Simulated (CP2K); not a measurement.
**PM6 run of Re2O7 (rhenium heptoxide)**

Aim: the vertical electron affinity of Re2O7 (rhenium heptoxide) at PM6, from 2 runs. 

The results are computed with CP2K 2026.2.

4 further runs of the same task are left out: 4 that didn't finish.

## Step 1: Starting point

The species is Re2O7 (9 atoms), meant as a singlet with charge 0. SMILES: `[O]=[Re](=[O])(=[O])[O][Re](=[O])(=[O])=[O]`. The shape is that of a PBE0-D4/def2-TZVP optimisation.

Bond lengths: O1–Re2 1.690 Å, Re2–O3 1.690 Å, Re2–O4 1.690 Å, Re2–O5 1.867 Å, O5–Re6 1.867 Å, Re6–O7 1.690 Å, Re6–O8 1.690 Å, Re6–O9 1.690 Å. Some angles: O1–Re2–O3 109.0°, O1–Re2–O4 109.0°, O1–Re2–O5 109.9°, O3–Re2–O4 109.0°, O3–Re2–O5 109.9°, O4–Re2–O5 109.9°, Re2–O5–Re6 179.6°, O5–Re6–O7 109.9°, O5–Re6–O8 109.9°, O5–Re6–O9 109.9°.

## Step 2: A single-point energy at PM6

The input, mol.inp:

```
&GLOBAL
  PROJECT_NAME mol
  RUN_TYPE ENERGY
  PRINT_LEVEL MEDIUM
&END GLOBAL

&FORCE_EVAL
  METHOD QUICKSTEP
  &DFT
    CHARGE 0
    MULTIPLICITY 1
    # Quickstep
    &QS
      METHOD PM6
      EPS_DEFAULT 1.0E-10
      &SE
        &COULOMB
          CUTOFF [angstrom] 50
          RC_RANGE [angstrom] 0
        &END COULOMB
        &EXCHANGE
          CUTOFF [angstrom] 50
          RC_RANGE [angstrom] 0
        &END EXCHANGE
      &END SE
    &END QS
    # isolated system
    &POISSON
      PERIODIC NONE
      POISSON_SOLVER ANALYTIC
    &END POISSON
    # self-consistent field
    &SCF
      SCF_GUESS ATOMIC
      EPS_SCF 1.0E-06
      MAX_SCF 30
      &OT ON
        MINIMIZER DIIS
        PRECONDITIONER FULL_SINGLE_INVERSE
      &END OT
      &OUTER_SCF
        EPS_SCF 1.0E-06
        MAX_SCF 5
      &END OUTER_SCF
    &END SCF
    &PRINT
      &MOMENTS
        PERIODIC F
        REFERENCE COM
        MAX_MOMENT 1
      &END MOMENTS
      &MO_CUBES
        NLUMO 5
        NHOMO -1
        WRITE_CUBE F
      &END MO_CUBES
      &HIRSHFELD OFF
      &END HIRSHFELD
    &END PRINT
  &END DFT
  &SUBSYS
    &CELL
      ABC [angstrom] 20.7 21.5 21.2
      PERIODIC NONE
    &END CELL
    &COORD
      SCALED T
      O    0.38685507   0.41134419   0.48713915
      Re   0.45515942   0.43479070   0.45048349
      O    0.50517874   0.37317209   0.44235142
      O    0.43603865   0.46233023   0.37817217
      O    0.49552174   0.49688837   0.49774764
      Re   0.53644444   0.55882326   0.54477123
      O    0.61314493   0.56833488   0.51917689
      O    0.49628019   0.62682791   0.53687500
      O    0.53781159   0.53868372   0.62182783
    &END COORD
  &END SUBSYS
&END FORCE_EVAL
```

Launch:

```
$ OMP_NUM_THREADS=1 cp2k.psmp -i mol.inp > mol.out 2>&1
```

Output:

```text
CP2K| version string:                                       CP2K version 2026.2
[...]
 GLOBAL| Method name                                                        CP2K
[...]
 GLOBAL| Run type                                                         ENERGY
[...]
                             - Atoms:                                          9
[...]
                             - Spherical basis functions:                     46
[...]
 Number of electrons:                                                         56
[...]
     1 OT DIIS     0.80E-01    0.0     0.18905764       -80.4473432326 -8.04E+01
[...]
    11 OT DIIS     0.80E-01    0.0     0.00000048       -88.7525689142 -4.77E-10
  *** SCF run converged in    11 steps ***
  Core-core repulsion energy [eV]:                           5787.61379402079274
  Core Hamiltonian energy [eV]:                             -4107.55009689155668
  Two-electron integral energy [eV]:                        -8190.28783622051742
  Electronic energy [eV]:                                   -8202.69401500181448
  Total energy [eV]:                                        -2415.08022098102265
  Atomic reference energy [eV]:                              2409.81954166639616
  Heat of formation [kcal/mol]:                              -121.31415657491814
[...]
 SE_DIPOLE| Moment [Debye]          0.01784345      -0.00561616      -0.00860664
 SE_DIPOLE| Derivative [a.u.]       0.00000000       0.00000000       0.00000000
 *** WARNING in qs_scf_post_se.F:140 :: Printing of MO cube files not ***
 *** implemented for Semi-Empirical method.                           ***
 ENERGY| Total FORCE_EVAL ( QS ) energy [hartree]            -88.752568914246325
[...]
```

It took 0.89 s on 1 thread of Arm Neoverse N1, shared host; peak memory 0.14 GiB.

## Step 3: The doublet anion at the same level

The input, molecule.inp:

```
&GLOBAL
   PROJECT molecule
   RUN_TYPE ENERGY
   PRINT_LEVEL MEDIUM
&END GLOBAL
&FORCE_EVAL
   METHOD Quickstep
   &DFT
      CHARGE -1
      MULTIPLICITY 2
      LSD T
      &QS
         METHOD PM6
         EPS_DEFAULT 1.0E-10
         &SE
            &COULOMB
               CUTOFF [angstrom] 50
               RC_RANGE [angstrom] 0
            &END COULOMB
            &EXCHANGE
               CUTOFF [angstrom] 50
               RC_RANGE [angstrom] 0
            &END EXCHANGE
         &END SE
      &END QS
      &POISSON
         PERIODIC NONE
         POISSON_SOLVER ANALYTIC
      &END POISSON
      &SCF
         SCF_GUESS ATOMIC
         EPS_SCF 1.0E-06
         MAX_SCF 50
         &OT
            MINIMIZER DIIS
            PRECONDITIONER FULL_ALL
         &END OT
         &OUTER_SCF
            EPS_SCF 1.0E-06
            MAX_SCF 5
         &END OUTER_SCF
      &END SCF
      &PRINT
         &MOMENTS
            PERIODIC F
            REFERENCE COM
            MAX_MOMENT 1
         &END MOMENTS
         &MO_CUBES
            NLUMO 5
            NHOMO -1
            WRITE_CUBE F
         &END MO_CUBES
         &HIRSHFELD OFF
         &END HIRSHFELD
      &END PRINT
   &END DFT
   &SUBSYS
      &CELL
         ABC 20.7 21.5 21.2
         PERIODIC NONE
      &END CELL
      &COORD
         SCALED T
         O    0.38685507   0.41134419   0.48713915
         Re   0.45515942   0.43479070   0.45048349
         O    0.50517874   0.37317209   0.44235142
         O    0.43603865   0.46233023   0.37817217
         O    0.49552174   0.49688837   0.49774764
         Re   0.53644444   0.55882326   0.54477123
         O    0.61314493   0.56833488   0.51917689
         O    0.49628019   0.62682791   0.53687500
         O    0.53781159   0.53868372   0.62182783
      &END COORD
   &END SUBSYS
&END FORCE_EVAL
```

Launch:

```
$ OMP_NUM_THREADS=1 cp2k.psmp -i molecule.inp -o molecule.out
```

Output:

```text
CP2K| version string:                                       CP2K version 2026.2
[...]
 GLOBAL| Method name                                                        CP2K
[...]
 GLOBAL| Run type                                                         ENERGY
[...]
                             - Atoms:                                          9
[...]
                             - Spherical basis functions:                     46
[...]
 Number of electrons:                                                         29
[...]
     1 OT DIIS     0.15E+00    0.0     0.12337016       -80.7262021893 -8.07E+01
[...]
    42 OT DIIS     0.15E+00    0.0     0.00000092       -88.8029703051 -1.51E-08
  *** SCF run converged in    42 steps ***
  Core-core repulsion energy [eV]:                           5787.61379402079274
  Core Hamiltonian energy [eV]:                             -4153.02596253955653
  Two-electron integral energy [eV]:                        -8102.07908810914978
  Electronic energy [eV]:                                   -8204.06550659413188
  Total energy [eV]:                                        -2416.45171257333914
  Atomic reference energy [eV]:                              2409.81954166639616
  Heat of formation [kcal/mol]:                              -152.94150654641319
[...]
 SE_DIPOLE| Moment [Debye]         -0.14063337       0.06275485       0.02792717
 SE_DIPOLE| Derivative [a.u.]       0.00000000       0.00000000       0.00000000
 *** WARNING in qs_scf_post_se.F:140 :: Printing of MO cube files not ***
 *** implemented for Semi-Empirical method.                           ***
 ENERGY| Total FORCE_EVAL ( QS ) energy [hartree]            -88.802970305059318
[...]
```

Wall time 2.8 s (1 thread of Arm Neoverse N1, shared host); peak memory 0.14 GiB.

## Step 4: Outcome

At PM6:

```
                                         quantity            value
                      singlet Re2O7: total energy     -88.75257 Eh
                     singlet Re2O7: dipole moment           0.02 D
                 singlet Re2O7: heat of formation  -121.3 kcal/mol
                      doublet anion: total energy     -88.80297 Eh
                 doublet anion: heat of formation  -152.9 kcal/mol
vertical electron affinity (to the doublet anion)         1.371 eV
```

In words: At fixed nuclei the extra electron is bound by 1.37 eV (132 kJ/mol). A minimal valence basis can't be trusted even for the sign of an electron affinity.
